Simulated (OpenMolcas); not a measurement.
# A workflow on [CoH6Cl3O3]− (fac-[CoCl3(H2O)3]-), part 2 of 2

OpenMolcas 26.06.

## 5. The vertical excitations at CASPT2(7,5)/ANO-RCC-VDZ (DKH2, RICD fitting, ipea shift 0.25 Eh, pt2 variant MS, 5 states averaged, sigma2 shift 0.3) (run 11)

The input, step11.input:

```
>>> EXPORT MOLCAS_PRINT=2
&gateway
coord
13
angstrom
Co       0.307090       0.318380       0.306370
Cl      -0.127390       0.091220       2.572210
O        0.371180       0.162350      -2.055120
H        1.321860      -0.014970      -2.005180
H        0.277420       1.123630      -2.119260
Cl       2.572620      -0.133650       0.050130
O       -2.058360       0.381360       0.205880
H       -2.018260       1.330060       0.017990
H       -2.096110       0.295810       1.169140
Cl       0.054700       2.571130      -0.174850
O        0.201100      -2.043940       0.394370
H        0.031600      -1.994250       1.346120
H        1.162550      -2.087130       0.292190
basis
ANO-RCC-VDZ
group
NoSym
ricd
&seward
&rasscf
fileorb
$CurrDir/step2.RasOrb
spin
4
nactel
7 0 0
inactive
51
ras2
5
ciroot
5 5 1
levshft
0
orblisting
Nothing
orbappear
Compact
&caspt2
multistate
all
ipea
0.25
sig2
0.3
```

Started as:

```sh
$ export MOLCAS_MEM=1860
$ pymolcas step11.input > step11.log
```

The program printed:

```text
--- Start Module: gateway ---

                                              &GATEWAY

                       available to each process: 1.9 GB of memory, 1 thread

++    Symmetry information:
      ---------------------

                    Character Table for C1

                             E
                    a        1  x, y, xy, Rz, z, xz, Ry, yz, Rx, I
--

++    Basis set information:
      ----------------------

      Basis set label: CO.ANO-RCC...5S4P2D.

      Electronic valence basis set:
      ------------------
      Associated Effective Charge  27.000000 au
      Associated Actual Charge     27.000000 au
      Nuclear Model: Point charge

      Shell  nPrim  nBasis  Cartesian Spherical Contaminant
         s      21       5        X
         p      15       4        X
         d      10       2                 X

      Basis set label: CL.ANO-RCC...4S3P.

      Electronic valence basis set:
      ------------------
      Associated Effective Charge  17.000000 au
      Associated Actual Charge     17.000000 au
      Nuclear Model: Point charge

      Shell  nPrim  nBasis  Cartesian Spherical Contaminant
         s      17       4        X
         p      12       3        X

      Basis set label: O.ANO-RCC...3S2P.

      Electronic valence basis set:
      ------------------
      Associated Effective Charge   8.000000 au
      Associated Actual Charge      8.000000 au
      Nuclear Model: Point charge

      Shell  nPrim  nBasis  Cartesian Spherical Contaminant
         s      14       3        X
         p       9       2        X

      Basis set label: H.ANO-RCC...2S.

      Electronic valence basis set:
      ------------------
      Associated Effective Charge   1.000000 au
      Associated Actual Charge      1.000000 au
      Nuclear Model: Point charge

      Shell  nPrim  nBasis  Cartesian Spherical Contaminant
         s       8       2        X

      Basis set label: CL.ANO-RCC...4S3P.

      Electronic valence basis set:
      ------------------
      Associated Effective Charge  17.000000 au
      Associated Actual Charge     17.000000 au
      Nuclear Model: Point charge

      Shell  nPrim  nBasis  Cartesian Spherical Contaminant
         s      17       4        X
         p      12       3        X

      Basis set label: O.ANO-RCC...3S2P.

      Electronic valence basis set:
      ------------------
      Associated Effective Charge   8.000000 au
      Associated Actual Charge      8.000000 au
      Nuclear Model: Point charge

      Shell  nPrim  nBasis  Cartesian Spherical Contaminant
         s      14       3        X
         p       9       2        X

      Basis set label: H.ANO-RCC...2S.

      Electronic valence basis set:
      ------------------
      Associated Effective Charge   1.000000 au
      Associated Actual Charge      1.000000 au
      Nuclear Model: Point charge

      Shell  nPrim  nBasis  Cartesian Spherical Contaminant
         s       8       2        X

      Basis set label: CL.ANO-RCC...4S3P.

      Electronic valence basis set:
      ------------------
      Associated Effective Charge  17.000000 au
      Associated Actual Charge     17.000000 au
      Nuclear Model: Point charge

      Shell  nPrim  nBasis  Cartesian Spherical Contaminant
         s      17       4        X
         p      12       3        X

      Basis set label: O.ANO-RCC...3S2P.

      Electronic valence basis set:
      ------------------
      Associated Effective Charge   8.000000 au
      Associated Actual Charge      8.000000 au
      Nuclear Model: Point charge

      Shell  nPrim  nBasis  Cartesian Spherical Contaminant
         s      14       3        X
         p       9       2        X

      Basis set label: H.ANO-RCC...2S.

      Electronic valence basis set:
      ------------------
      Associated Effective Charge   1.000000 au
      Associated Actual Charge      1.000000 au
      Nuclear Model: Point charge

      Shell  nPrim  nBasis  Cartesian Spherical Contaminant
         s       8       2        X
--

++    Molecular structure info:
      -------------------------

                    ************************************************
                    **** Cartesian Coordinates / bohr, angstrom ****
                    ************************************************

     Center  Label                x              y              z                     x              y              z
        1      CO1              0.580316       0.601651       0.578955              0.307090       0.318380       0.306370
        2      CL2             -0.240732       0.172381       4.860772             -0.127390       0.091220       2.572210
        3      O3               0.701429       0.306797      -3.883614              0.371180       0.162350      -2.055120
[... 9 lines of this table left out ...]
       13      H13              2.196901      -3.944104       0.552159              1.162550      -2.087130       0.292190

                    ***************************************
                    *    InterNuclear Distances / bohr    *
                    ***************************************

               1 CO1           2 CL2           3 O3            4 H4            5 H5            6 CL6
    1 CO1      0.000000
    2 CL2      4.380907        0.000000
    3 O3       4.473939        8.796023        0.000000
    4 H4       4.811995        9.075428        1.829943        0.000000
[... 8 lines of this table left out ...]
   13 H13      4.824723        6.438296        6.323186        5.854229        7.770320        4.575703

[... 115 lines left out ...]
      Nuclear repulsion energy =  926.28005950
[... 75 lines left out ...]
 ###    WARNING: Large orbital rotation.                                     ###
[... 5 lines left out ...]
      Molecular orbital  52 of symmetry 1 MO space 2  weight is    0.056174
[... 7 lines left out ...]
 ###    WARNING: Large orbital rotation.                                     ###
[... 6 lines left out ...]
      Molecular orbital  52 of symmetry 1 MO space 2  weight is    0.304519
[... 8 lines left out ...]
 ###    WARNING: Large orbital rotation.                                     ###
[... 8 lines left out ...]
      Molecular orbital  51 of symmetry 1 MO space 1  weight is    0.220399
[... 6 lines left out ...]
 ###    WARNING: Large orbital rotation.                                     ###
[... 6 lines left out ...]
      Molecular orbital  52 of symmetry 1 MO space 2  weight is    0.465708
[... 6 lines left out ...]
 ###    WARNING: Large orbital rotation.                                     ###
[... 6 lines left out ...]
      Molecular orbital  46 of symmetry 1 MO space 1  weight is    0.456734
[... 5 lines left out ...]
 ###    WARNING: Large orbital rotation.                                     ###
[... 6 lines left out ...]
      Molecular orbital  53 of symmetry 1 MO space 2  weight is    0.456049
[... 6 lines left out ...]
 ###    WARNING: Large orbital rotation.                                     ###
[... 5 lines left out ...]
      Molecular orbital  52 of symmetry 1 MO space 2  weight is    0.354347
[... 7 lines left out ...]
 ###    WARNING: Large orbital rotation.                                     ###
[... 8 lines left out ...]
      Molecular orbital  53 of symmetry 1 MO space 2  weight is    0.215260
[... 8 lines left out ...]
 ###    WARNING: Large orbital rotation.                                     ###
[... 5 lines left out ...]
      Molecular orbital  48 of symmetry 1 MO space 1  weight is    0.491987
[... 5 lines left out ...]
 ###    WARNING: Large orbital rotation.                                     ###
[... 5 lines left out ...]
      Molecular orbital  53 of symmetry 1 MO space 2  weight is    0.171360
[... 9 lines left out ...]
 ###    WARNING: Large orbital rotation.                                     ###
[... 5 lines left out ...]
      Molecular orbital  52 of symmetry 1 MO space 2  weight is    0.186545
[... 6 lines left out ...]
 ###    WARNING: Large orbital rotation.                                     ###
[... 6 lines left out ...]
      Molecular orbital  52 of symmetry 1 MO space 2  weight is    0.143811
[... 8 lines left out ...]
 ###    WARNING: Large orbital rotation.                                     ###
[... 12 lines left out ...]
      Molecular orbital  49 of symmetry 1 MO space 1  weight is    0.378800
[... 5 lines left out ...]
 ###    WARNING: Large orbital rotation.                                     ###
[... 7 lines left out ...]
      Molecular orbital  48 of symmetry 1 MO space 1  weight is    0.434173
[... 10 lines left out ...]
 ###    WARNING: Large orbital rotation.                                     ###
[... 7 lines left out ...]
      Molecular orbital  52 of symmetry 1 MO space 2  weight is    0.342613
[... 8 lines left out ...]
 ###    WARNING: Large orbital rotation.                                     ###
[... 5 lines left out ...]
      Molecular orbital  52 of symmetry 1 MO space 2  weight is    0.429671
[... 6 lines left out ...]
 ###    WARNING: Large orbital rotation.                                     ###
[... 1 line left out ...]
      Molecular orbital  54 of symmetry 1 MO space 2  weight is    0.485578
       54   1  101    0    -2.93331084    5.65E-02*  5.62E-01*  27 103 1  2.40E-01*  0.00   0.61    QN   YES    0:00:00
 ###############################################################################
 ###    WARNING: Large orbital rotation.                                     ###
 ###############################################################################
      Molecular orbital  45 of symmetry 1 MO space 1  weight is    0.464139
 ###############################################################################
 ###    WARNING: Large orbital rotation.                                     ###
 ###############################################################################
      Molecular orbital  54 of symmetry 1 MO space 2  weight is    0.197333
 ###############################################################################
 ###    WARNING: Large orbital rotation.                                     ###
 ###############################################################################
      Molecular orbital  55 of symmetry 1 MO space 2  weight is    0.113523
       55   1  101    0    -3.01154539   -7.82E-02* -6.39E-01*  25 104 1 -3.01E-01*  0.00   0.61    QN   YES    0:00:00
       56   1  101    0     0.22274970    3.23E+00* -1.28E-01*  50  95 1  9.24E-01*  0.00   0.00    SX    NO    0:00:00

      ========================================================================================================================
 ###############################################################################
 ###    ERROR: Rasscf energy diverges.                                       ###
 ###############################################################################
      iteration                    56
      RASSCF energy             -2999.7772503050
      energy difference             3.2342950824
      ========================================================================================================================

      !!! The program was forced to stop !!!

      ========================================================================================================================

      ************************************************************************************************************************
                                                      Wave function printout:
                       occupation of active orbitals, and spin coupling of open shells (u,d: Spin up or down)
      ************************************************************************************************************************

      Note: transformation to natural orbitals
      has been made, which may change the order of the CSFs.

      printout of CI-coefficients larger than  0.05 for root  1
      energy=   -3001.985691
      conf/sym  11111     Coeff  Weight
             3  2uu2u   0.29164 0.08505
             6  u2u2u  -0.45403 0.20614
             7  u2uu2   0.08202 0.00673
             8  uu22u   0.81816 0.66939
             9  uu2u2  -0.15769 0.02487
            10  uuu22   0.05882 0.00346

      printout of CI-coefficients larger than  0.05 for root  2
      energy=   -3001.945648
      conf/sym  11111     Coeff  Weight
             1  22uuu   0.26007 0.06763
             2  2u2uu  -0.23150 0.05359
             3  2uu2u   0.05686 0.00323
[... 5 lines of this table left out ...]
            10  uuu22   0.34794 0.12106

      printout of CI-coefficients larger than  0.05 for root  3
      energy=   -3001.903783
      conf/sym  11111     Coeff  Weight
             1  22uuu   0.26368 0.06953
             2  2u2uu  -0.78589 0.61763
             3  2uu2u   0.26040 0.06781
             5  u22uu   0.43389 0.18826
             6  u2u2u  -0.10064 0.01013
             8  uu22u  -0.20303 0.04122
            10  uuu22  -0.06745 0.00455

      printout of CI-coefficients larger than  0.05 for root  4
      energy=   -3001.871886
      conf/sym  11111     Coeff  Weight
             1  22uuu   0.12045 0.01451
             3  2uu2u  -0.11859 0.01406
             4  2uuu2  -0.07425 0.00551
[... 5 lines of this table left out ...]
            10  uuu22  -0.72140 0.52041

      printout of CI-coefficients larger than  0.05 for root  5
      energy=   -3001.856714
      conf/sym  11111     Coeff  Weight
             1  22uuu  -0.24200 0.05856
             2  2u2uu   0.20543 0.04220
             3  2uu2u  -0.26987 0.07283
[... 6 lines of this table left out ...]
            10  uuu22   0.15080 0.02274

      Natural orbitals and occupation numbers for root  1
      sym 1:   1.000488   1.000000   1.999512   1.999512   1.000488

      Natural orbitals and occupation numbers for root  2
      sym 1:   1.004647   1.000000   1.995353   1.004647   1.995353

      Natural orbitals and occupation numbers for root  3
      sym 1:   1.995744   1.000000   1.995744   1.004256   1.004256

      Natural orbitals and occupation numbers for root  4
      sym 1:   1.000000   1.015944   1.015944   1.984056   1.984056

      Natural orbitals and occupation numbers for root  5
      sym 1:   1.000000   1.976660   1.976660   1.023340   1.023340

      ************************************************************************************************************************
      *                                                    Final results                                                     *
      ************************************************************************************************************************

      Average orbitals are written to the RASORB file
 ###############################################################################
 ###    Location: get_dArray                                                 ###
 ###    Data not defined: Last energies                                      ###
 ###############################################################################

--- Stop Module: rasscf /rc=-6 ---
           xmldump
--- Module rasscf spent 40 seconds ---

.########################.
.# Non-zero return code #.
.########################.

    Timing: Wall=46.93 User=44.37 System=2.46
```

It took 47 s on 1 thread of AMD EPYC 7B13 (Zen 3), shared host; peak memory 0.16 GiB.

The run ended with an error.

## 6. All runs side by side

```csv
run,level,integral approximation,task,partner,energy (Eh),wall time
1,ROHF/ANO-RCC-MB (DKH2),none,energy,base,-3002.853812,26 s
2,"CASSCF(7,5)/ANO-RCC-VDZ (DKH2, RICD fitting, 5 states averaged)",RICD,excited,base,-3003.120886,38 s
3,"CASSCF(7,5)/ANO-RCC-VDZ (DKH2, RICD fitting, multiplet size 4, 5 states averaged)",RICD,magnetism,base,-3003.120886,14 s
4,"CASPT2[IPEA 0](7,5)/ANO-RCC-VDZ (DKH2, RICD fitting, ipea shift 0 Eh, multiplet size 4, pt2 variant SS, 5 states averaged)",RICD,magnetism,base,-3003.917637,32 s
5,"SC-NEVPT2(7,5)/ANO-RCC-VDZ (DKH2, RICD fitting, pt2 variant QD-SC-NEVPT2, 5 states averaged)",RICD,excited,base,-3003.883064,20 s
6,"MC-PDFT[tPBE](7,5)/ANO-RCC-VDZ (DKH2, RICD fitting, 5 states averaged)",RICD,excited,base,-3006.793138,23 s
7,"CASPT2[IPEA 0](7,5)/ANO-RCC-VDZ (DKH2, RICD fitting, ipea shift 0 Eh, pt2 variant SS)",RICD,energy,other spin,-3003.848204,16 s
8,"SC-NEVPT2(7,5)/ANO-RCC-VDZ (DKH2, RICD fitting, pt2 variant SC-NEVPT2)",RICD,energy,other spin,-3003.818378,15 s
9,"CASPT2[IPEA 0](7,5)/ANO-RCC-VDZ (DKH2, RICD fitting, ipea shift 0 Eh, pt2 variant SS)",RICD,energy,base,-3003.915724,77 s
10,"SC-NEVPT2(7,5)/ANO-RCC-VDZ (DKH2, RICD fitting, pt2 variant SC-NEVPT2)",RICD,energy,base,-3003.890219,75 s
11,"CASPT2(7,5)/ANO-RCC-VDZ (DKH2, RICD fitting, ipea shift 0.25 Eh, pt2 variant MS, 5 states averaged, sigma2 shift 0.3)",RICD,excited,base,crashed,47 s
```

## 7. What came out

This closing draws on all 2 parts.

| quantity | value |
| --- | --- |
| run 10, SC-NEVPT2(7,5)/ANO-RCC-VDZ: total energy | -3003.89022 Eh |
| vertical energy of the doublet above the quartet, CASPT2[IPEA 0](7,5)/ANO-RCC-VDZ | 1.837 eV |
| vertical energy of the doublet above the quartet, SC-NEVPT2(7,5)/ANO-RCC-VDZ | 1.955 eV |

What this shows: At CASPT2[IPEA 0](7,5)/ANO-RCC-VDZ: at this shape the doublet lies 1.84 eV (177 kJ/mol) above the quartet. At SC-NEVPT2(7,5)/ANO-RCC-VDZ: at this shape the doublet lies 1.95 eV (45 kcal/mol) above the quartet. In run 1 the basis is minimal, so the values are rough. All runs together took 6.4 min, the longest 77 s. 1 of the 11 runs did not end normally.
